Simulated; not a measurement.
# A two-dimensional sheet of TaTeSe of the 1T type: a line through an energy map, part 2 of 2

How does the energy of a two-dimensional sheet of TaTeSe of the 1T type (3 atoms in the cell) vary with thickness: height of Se2 above Te3, all heights scaled alike, at lattice constant a of the sheet (both vectors scaled alike) = 3.691 Å?

DFT PBE+D3(BJ), scalar-relativistic, plane waves, PAW.

## Step 7: The run at (3.691 Å, 3.561 Å)

Contents of input.yaml:

```yaml
crystal:
  lattice:
    - [3.691, 0.0, 0.0]
    - [-1.8455, 3.1964997654, 0.0]
    - [0.0, 0.0, 32.0]
  atoms:
    - { symbol: Ta, position: [0.0, 0.0, 0.5032452122] }
    - { symbol: Se, position: [0.3333333333, 0.6666666667, 0.554059209] }
    - { symbol: Te, position: [0.6666666667, 0.3333333333, 0.442777959] }
  periodic: [true, true, false]
basis:
  ecutwfc: 420
kpoints:
  mp_grid: { grid: [15, 15, 1] }
hamiltonian:
  xc: pbe
  dispersion: d3bj
scf:
  occupations: { method: gaussian, width: 0.1 }
output:
  forces: true
  stress: true
  eigenvalues: true
```

Run with:

```console
$ dft run input.yaml --threads 1 --pin off --max-ram 3072MiB --backend cpu --events-out ev --progress --plain --runs-dir out
```

Output:

```text
[... 35 lines left out ...]
SCF 1 converged in 7 iterations: F = -22383.725279 eV  dr2 = 2.05e-8
SCF converged after 7 iterations
Free energy (F): -22383.725279 eV
Harris-Foulkes:  -22383.725278 eV  (|F-HF|=5.56e-8)
Internal energy: -22383.709656 eV  (E = F + TS)
E sigma→0 (E₀):  -22383.717467 eV
Entropy (-TS):   -0.015622 eV (-5.207 meV/atom)
Fermi energy:    -4.491949 eV
--- Per-component energies (eV) ---
  E_band       = -1486.655385
  E_kinetic    = 659.676173
  E_local      = -100299.600247  (includes V_loc(G=0)·N_el)
  E_nonlocal   = -892.286899
  E_hartree    = 49861.584412
  E_xc         = -444.793446
  E_vxc        = -403.458106  (∫ρ·V_xc dr)
  E_paw        = -14970.119409  (= ΣΔE_a)
  E_vpaw       = -274.141796  (= ΣTr[D̂ρ^β])
  E_aug_tail   = -0.000626  (compensation charges beyond the density's cutoff)
  E_ewald      = 43702.767450
  E_disp       = -0.937063  (pairwise vdW)
  E_smearing   = -0.015622  (= −TS)
  E_closure    = 0.000000  (closes the sum)
  Σ components = -22383.725279   (vs F -22383.725279, Δ=0.00e0)
--- Forces (eV/Å), atoms counted from 1 ---
  atom   1  Ta     0.00000000     0.00000000     0.03561661
  atom   2  Se    -0.00000000     0.00000000    -1.03907385
  atom   3  Te     0.00000000    -0.00000000     1.00343895
  max |Σ_I F_I| component: 1.83e-5 eV/Å
--- 2D stress c σ (N/m, compression-positive) ---
       -5.139314       0.000000       0.000000
        0.000000      -5.139314       0.000000
        0.000000       0.000000       0.000000
  P = ½ c Tr σ = -5.1393 N/m
--- Band table (eV; the first three rows and the last of 27) ---
  k-point 0: bands = ["-73.4655", "-52.2892", "-52.2892", "-52.2827", "-52.2827", "-52.2799", "-41.3632", "-41.3632", "-41.3257", "-41.3257", "-41.3097", "-39.9020", "-39.9020", "-39.8243", "-18.2076", "-16.6175", "-9.9322", "-7.2084", "-7.2084", "-6.8489", "-4.3720", "-4.3709", "-4.3709", "-4.1668", "-4.1668", "-1.2377", "-0.9997"]
  k-point 1: bands = ["-73.4654", "-52.2892", "-52.2891", "-52.2827", "-52.2827", "-52.2799", "-41.3633", "-41.3627", "-41.3260", "-41.3258", "-41.3094", "-39.9061", "-39.9029", "-39.8231", "-18.1707", "-16.5822", "-9.8682", "-7.4906", "-7.1926", "-6.6282", "-5.0121", "-4.7276", "-4.3985", "-3.8328", "-3.8191", "-1.3401", "-1.0475"]
  k-point 2: bands = ["-73.4651", "-52.2891", "-52.2891", "-52.2828", "-52.2827", "-52.2799", "-41.3635", "-41.3612", "-41.3269", "-41.3262", "-41.3088", "-39.9178", "-39.9055", "-39.8196", "-18.0659", "-16.4767", "-9.6840", "-7.8981", "-7.1578", "-6.4411", "-5.9200", "-5.1198", "-4.5069", "-3.6016", "-3.4590", "-1.8125", "-1.1327"]
  k-point 26: bands = ["-73.4625", "-52.2888", "-52.2888", "-52.2827", "-52.2826", "-52.2794", "-41.3602", "-41.3549", "-41.3324", "-41.3297", "-41.3044", "-39.9682", "-39.9650", "-39.7928", "-17.2286", "-15.1469", "-9.2935", "-8.8511", "-8.7759", "-7.6698", "-7.5594", "-7.3556", "-3.4245", "-3.4134", "-3.3237", "-1.4618", "-0.8915"]
```

It took 25 s on 1 thread of Arm Neoverse V1, shared host; peak memory 0.61 GiB.

This gives work function 4.73 eV (top face), 4.25 eV (bottom face).

## Step 8: Point (3.691 Å, 3.622 Å)

Contents of input.yaml:

```yaml
crystal:
  lattice:
    - [3.691, 0.0, 0.0]
    - [-1.8455, 3.1964997654, 0.0]
    - [0.0, 0.0, 32.0]
  atoms:
    - { symbol: Ta, position: [0.0, 0.0, 0.5033278924] }
    - { symbol: Se, position: [0.3333333333, 0.6666666667, 0.555012334] }
    - { symbol: Te, position: [0.6666666667, 0.3333333333, 0.441824834] }
  periodic: [true, true, false]
basis:
  ecutwfc: 420
kpoints:
  mp_grid: { grid: [15, 15, 1] }
hamiltonian:
  xc: pbe
  dispersion: d3bj
scf:
  occupations: { method: gaussian, width: 0.1 }
output:
  forces: true
  stress: true
  eigenvalues: true
  write_density: true
  write_potential: true
  elf: true
  volumetric_format: npy
```

Run with:

```console
$ dft run input.yaml --threads 1 --pin off --max-ram 3072MiB --backend cpu --events-out ev --progress --plain --runs-dir out
```

Output (excerpt; [...] marks lines left out):

```text
[...]
WARN: The input density's exchange-correlation potential varies sharply where the density is thin. Do not read a vacuum level from v_tot or v_xc, or from such a field of the output density. On a cell that repeats whose density bears no net charge and no dipole along the vacuum's axis use [...]
SCF converged after 7 iterations
Free energy (F): -22383.653995 eV
[...]
E sigma→0 (E₀):  -22383.646214 eV
Entropy (-TS):   -0.015562 eV (-5.187 meV/atom)
Fermi energy:    -4.497445 eV
[...]
--- Forces (eV/Å), atoms counted from 1 ---
  atom   1  Ta     0.00000000     0.00000000    -0.00050902
  atom   2  Se    -0.00000000     0.00000000    -1.31375767
  atom   3  Te     0.00000000    -0.00000000     1.31423389
[...]
--- 2D stress c σ (N/m, compression-positive) ---
       -5.714531       0.000000       0.000000
        0.000000      -5.714531       0.000000
        0.000000       0.000000       0.000000
  P = ½ c Tr σ = -5.7145 N/m
--- Band table (eV; the first three rows and the last of 27) ---
[...]
```

It took 36 s on 1 thread of Arm Neoverse V1, shared host; peak memory 0.61 GiB.

From the log: work function 4.75 eV (top face), 4.25 eV (bottom face).

Density in a lattice plane of the grid's cell (edges 3.69 and 32.00 Å, at 0.000 of the third edge), which holds Ta.

Ten even steps from '0' (0.00 e/Å³) to '9' (3.30 e/Å³):
```
000000
000000
000000
000000
000000
000000
000000
000000
000100
990009
000100
000000
000000
000000
000000
000000
000000
000000
000000
000000
```
Columns run along the first of these edges and rows up along the second, over one cell in 6 and 20 even steps from the bottom left corner. Atoms in the plane (fractional): Ta at (0.00, 0.50).

ELF in the same plane.

Ten even steps from '0' (0.00) to '9' (0.72):
```
000000
000000
000000
000000
000000
000000
000000
003530
149994
091419
258785
006960
000000
000000
000000
000000
000000
000000
000000
000000
```
Columns run along the first of these edges and rows up along the second, over one cell in 6 and 20 even steps from the bottom left corner. Atoms in the plane (fractional): Ta at (0.00, 0.50).

Both are smooth fields of the valence electrons: close to the nuclei they are not physical.

Maxima of ELF outside the ion cores: 0.87 beside Se, off the lines to its neighbours, 0.8 Å from Se; 0.84 beside Te, off the lines to its neighbours, 1.5 Å from Te; 0.80 on the Se–Ta line, 0.9 Å from Se.

## Step 9: The run at (3.691 Å, 3.682 Å)

Contents of input.yaml:

```yaml
crystal:
  lattice:
    - [3.691, 0.0, 0.0]
    - [-1.8455, 3.1964997654, 0.0]
    - [0.0, 0.0, 32.0]
  atoms:
    - { symbol: Ta, position: [0.0, 0.0, 0.5034092172] }
    - { symbol: Se, position: [0.3333333333, 0.6666666667, 0.555949834] }
    - { symbol: Te, position: [0.6666666667, 0.3333333333, 0.440887334] }
  periodic: [true, true, false]
basis:
  ecutwfc: 420
kpoints:
  mp_grid: { grid: [15, 15, 1] }
hamiltonian:
  xc: pbe
  dispersion: d3bj
scf:
  occupations: { method: gaussian, width: 0.1 }
output:
  forces: true
  stress: true
  eigenvalues: true
```

Run with:

```console
$ dft run input.yaml --threads 1 --pin off --max-ram 3072MiB --backend cpu --events-out ev --progress --plain --runs-dir out
```

Output:

```text
Warning: RAYON_NUM_THREADS=1 ignored (pool sized by the plan → 1); use --threads N
[... 10 set-up lines as earlier in the session ...]
Crystal: 3 atoms, lattice volume = 377.545 Å³
Basis set: ecut = 420 eV, 7391 PW (Γ), exchange–correlation on 50×50×432 points (8 copies of the dense FFT grid, shifted against one another)
Bands: 27, of which v1, the nominal top of the filled ones, is band 23 counted from 1 (22 counted from 0)
[... 2 set-up lines as earlier in the session ...]
k-points: 27 of 225 (time reversal used)
[... 10 set-up lines as earlier in the session ...]
SCF iter   1: F=—  HF=-22383.567789 eV  |F-HF|=—  |Δ(HF+E_count)|=         —  Δρ=1.21e-3  dr2=4.78e-2  ethr=1.77e-3  ⟨swp⟩=12.3  Hψ=4586  notcnv=0
preconditioner: auto → LDOS  [metal: Δε(μ)=0.044 eV  Ē_g=7.052 eV  σ=0.100 eV  W_gap=0.24  n_scr=18 (ndim 8)  ℏωp=7.9 eV  f_vac=0.763  D(μ)=3.06/eV (n_scr^D=12)  β→1.0]
SCF iter   2: F=—  HF=-22383.567291 eV  |F-HF|=—  |Δ(HF+E_count)|=   4.98e-4  Δρ=5.65e-4  dr2=3.16e-3  ethr=1.06e-4  ⟨swp⟩=2.8  Hψ=1566  notcnv=0  defer=2
SCF iter   3: F=—  HF=-22383.567008 eV  |F-HF|=—  |Δ(HF+E_count)|=   2.83e-4  Δρ=1.93e-4  dr2=8.13e-4  ethr=7.02e-6  ⟨swp⟩=3.1  Hψ=1393  notcnv=0  defer=2
SCF iter   4: F=—  HF=-22383.566963 eV  |F-HF|=—  |Δ(HF+E_count)|=   4.54e-5  Δρ=7.24e-5  dr2=8.62e-5  ethr=1.81e-6  ⟨swp⟩=2.3  Hψ=1180  notcnv=0  defer=2
SCF iter   5: F=—  HF=-22383.567011 eV  |F-HF|=—  |Δ(HF+E_count)|=   4.76e-5  Δρ=1.77e-5  dr2=5.45e-6  ethr=1.91e-7  ⟨swp⟩=3.2  Hψ=1282  notcnv=0  defer=2
SCF iter   6: F=—  HF=-22383.567012 eV  |F-HF|=—  |Δ(HF+E_count)|=   1.10e-6  Δρ=5.93e-6  dr2=2.81e-7  ethr=1.21e-8  ⟨swp⟩=2.5  Hψ=976  notcnv=0  defer=2
SCF iter   7: F=-22383.567012 eV  HF=-22383.567012 eV  |F-HF|=4.20e-8  |Δ(HF+E_count)|=   1.79e-7  Δρ=1.85e-6  dr2=2.85e-8  ethr=2.22e-10  ⟨swp⟩=12.3  Hψ=4176  notcnv=0
SCF 1 converged in 7 iterations: F = -22383.567012 eV  dr2 = 2.85e-8
SCF converged after 7 iterations
Free energy (F): -22383.567012 eV
Harris-Foulkes:  -22383.567012 eV  (|F-HF|=4.20e-8)
Internal energy: -22383.551136 eV  (E = F + TS)
E sigma→0 (E₀):  -22383.559074 eV
Entropy (-TS):   -0.015876 eV (-5.292 meV/atom)
Fermi energy:    -4.505919 eV
--- Per-component energies (eV) ---
  E_band       = -1484.946042
  E_kinetic    = 657.827636
  E_local      = -99469.252629  (includes V_loc(G=0)·N_el)
  E_nonlocal   = -892.508972
  E_hartree    = 49447.727191
  E_xc         = -443.978521
  E_vxc        = -402.369637  (∫ρ·V_xc dr)
  E_paw        = -14970.009523  (= ΣΔE_a)
  E_vpaw       = -274.082299  (= ΣTr[D̂ρ^β])
  E_aug_tail   = -0.000625  (compensation charges beyond the density's cutoff)
  E_ewald      = 43287.568683
  E_disp       = -0.924377  (pairwise vdW)
  E_smearing   = -0.015876  (= −TS)
  E_closure    = 0.000000  (closes the sum)
  Σ components = -22383.567012   (vs F -22383.567012, Δ=0.00e0)
--- Forces (eV/Å), atoms counted from 1 ---
  atom   1  Ta     0.00000000     0.00000000    -0.02601066
  atom   2  Se    -0.00000000     0.00000000    -1.56752902
  atom   3  Te     0.00000000    -0.00000000     1.59349720
  max |Σ_I F_I| component: 4.25e-5 eV/Å
--- 2D stress c σ (N/m, compression-positive) ---
       -6.238398       0.000000       0.000000
        0.000000      -6.238398       0.000000
        0.000000       0.000000       0.000000
  P = ½ c Tr σ = -6.2384 N/m
--- Band table (eV; the first three rows and the last of 27) ---
  k-point 0: bands = ["-73.5189", "-52.2558", "-52.2558", "-52.2505", "-52.2502", "-52.2502", "-41.3491", "-41.3491", "-41.3162", "-41.3162", "-41.3039", "-39.9378", "-39.9378", "-39.8573", "-18.0736", "-16.5641", "-9.8884", "-6.9618", "-6.9618", "-6.9128", "-4.4723", "-4.3020", "-4.3020", "-4.0730", "-4.0730", "-1.3260", "-1.1868"]
  k-point 1: bands = ["-73.5188", "-52.2558", "-52.2558", "-52.2504", "-52.2502", "-52.2502", "-41.3492", "-41.3486", "-41.3165", "-41.3163", "-41.3037", "-39.9417", "-39.9387", "-39.8562", "-18.0383", "-16.5266", "-9.8240", "-7.3216", "-6.9481", "-6.6248", "-4.9348", "-4.6265", "-4.4254", "-3.8299", "-3.7621", "-1.4946", "-1.2264"]
  k-point 2: bands = ["-73.5185", "-52.2558", "-52.2557", "-52.2504", "-52.2502", "-52.2501", "-41.3494", "-41.3472", "-41.3174", "-41.3166", "-41.3031", "-39.9527", "-39.9411", "-39.8532", "-17.9377", "-16.4149", "-9.6383", "-7.7221", "-6.9205", "-6.4639", "-5.8147", "-4.9975", "-4.5205", "-3.6601", "-3.4340", "-1.9394", "-1.2971"]
  k-point 26: bands = ["-73.5160", "-52.2557", "-52.2557", "-52.2500", "-52.2499", "-52.2499", "-41.3456", "-41.3414", "-41.3220", "-41.3203", "-41.2985", "-40.0003", "-39.9986", "-39.8299", "-17.1163", "-15.0515", "-9.1527", "-8.7015", "-8.6269", "-7.6359", "-7.5252", "-7.3136", "-3.5380", "-3.3741", "-3.3062", "-1.5159", "-1.0424"]
```

It took 25 s on 1 thread of Arm Neoverse V1, shared host; peak memory 0.6 GiB.

From the log: work function 4.76 eV (top face), 4.25 eV (bottom face).

## Step 10: What came out

The summary covers parts 1 to 2.

| thickness: height of Se2 above Te3, all heights scaled alike (Å) | step | energy (meV/atom) | slope (meV/atom per Å) | work function of the top face (eV) |
| --- | --- | --- | --- | --- |
| 3.318 | – | 3.3 | −117 | 4.686 |
| 3.379 | 3 | 0 | 8 | 4.695 |
| 3.440 | 5 | 4.1 | 125 | 4.705 |
| 3.500 | 6 | 15 | 235 | 4.716 |
| 3.561 | 7 | 32 | 340 | 4.729 |
| 3.622 | 8 | 56 | 438 | 4.745 |
| 3.682 | 9 | 85 | 527 | 4.764 |

Energies count from the lowest point of the line. Rows without a step come from runs not printed here or follow by symmetry. Slopes come from the forces (and the stress, where the cell changes), not from differences of energies.

```tsv
run	outcome
step 4, run with xc r2scan, hubbard.sites [{species: Ta, l: d, u_eff: 5.0}], hubbard.double_counting fll, ecutwfc left out (against step 3)	converged; the largest force goes from 0.21 to 0.24 eV/Å
```

The lowest point of the line is at 3.379 Å. A fit to energies and slopes at the lowest point and its two neighbours puts the minimum at 3.3750 Å, with a curvature of about 2000 meV/atom per Å². The highest point computed, at 3.682 Å, lies 85 meV/atom above the lowest. This is one cut through a surface in two coordinates; the map's lowest point lies off it. The runs treat Ta, Te without spin-orbit coupling. The final runs have no spin polarisation, so no magnetic state was tried and one may lie lower.
